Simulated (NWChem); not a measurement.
C3H5F; SMILES C=C(C)F

Computed with NWChem. Coordinates come from a PBE-D3(BJ)/def2-SVP optimisation.

For level B3LYP/aug-cc-pVDZ:

```yaml
orbital gap (eV): 6.77
```

### Question
How do the values read with level B3LYP/cc-pVTZ instead?

### Answer
| Item | Value |
|---|---|
| orbital gap (eV) | 7.20 |
